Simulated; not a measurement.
# NbI4: the cost of one run

Computed with an electronic-structure code (DFT PBE, scalar-relativistic, plane waves, PAW, unless a step's input says otherwise).

1 further run of the same task is left out (it didn't finish).

## (1) The system as given

Symmetry: P6/mmm, No. 191, hexagonal system. The conventional cell has a = 6.037 Å, b = 6.037 Å, c = 6.704 Å, α = 90.00°, β = 90.00°, γ = 120.00°. Nb (site symmetry 6/mmm) is surrounded by 2 I at 3.35 Å. I (site symmetry mmm) is surrounded by 6 I at 3.02 Å. I (site symmetry 6/mmm) is surrounded by 6 I at 3.02 Å and 2 Nb at 3.35 Å.

As a file:

```
Nb I
1.0
     6.03656    0.00000    0.00000
    -3.01828    5.22782    0.00000
     0.00000    0.00000    6.70394
Nb I
1 4
Direct
  0.00000 0.00000 0.50000
  0.50000 0.00000 0.00000
  0.00000 0.50000 0.00000
  0.50000 0.50000 0.00000
  0.00000 0.00000 0.00000
```

A structure generator made this guess: random cell by space group and Wyckoff sites (P6/mmm, No. 191). The dimensions are guesses.

## (2) Probe: one point on a coarse mesh

input.yaml reads:

```yaml
crystal:
  lattice:
    - [6.03656495, 0.0, 0.0]
    - [-3.01828248, 5.2278186, 0.0]
    - [0.0, 0.0, 6.70393828]
  atoms:
    - { symbol: Nb, position: [0.0, 0.0, 0.5] }
    - { symbol: I, position: [0.5, 0.0, 0.0] }
    - { symbol: I, position: [0.0, 0.5, 0.0] }
    - { symbol: I, position: [0.5, 0.5, 0.0] }
    - { symbol: I, position: [0.0, 0.0, 0.0] }
basis:
  ecutwfc: 420
kpoints:
  mp_grid: { grid: [3, 3, 4] }
hamiltonian:
  xc: pbe
scf:
  occupations: { method: gaussian, width: 0.1 }
  lower_state_search: "off"
output:
  forces: true
  stress: true
  eigenvalues: true
```

On the command line:

```console
dft run input.yaml --threads 1 --pin off --max-ram 2048MiB --backend cpu --events-out ev --progress --plain --runs-dir out
```

**Question.** How long does this run take on 1 thread of Arm Neoverse V1, shared host, and how much memory does it need?

About 7 s, with a peak of 0.46 GiB.
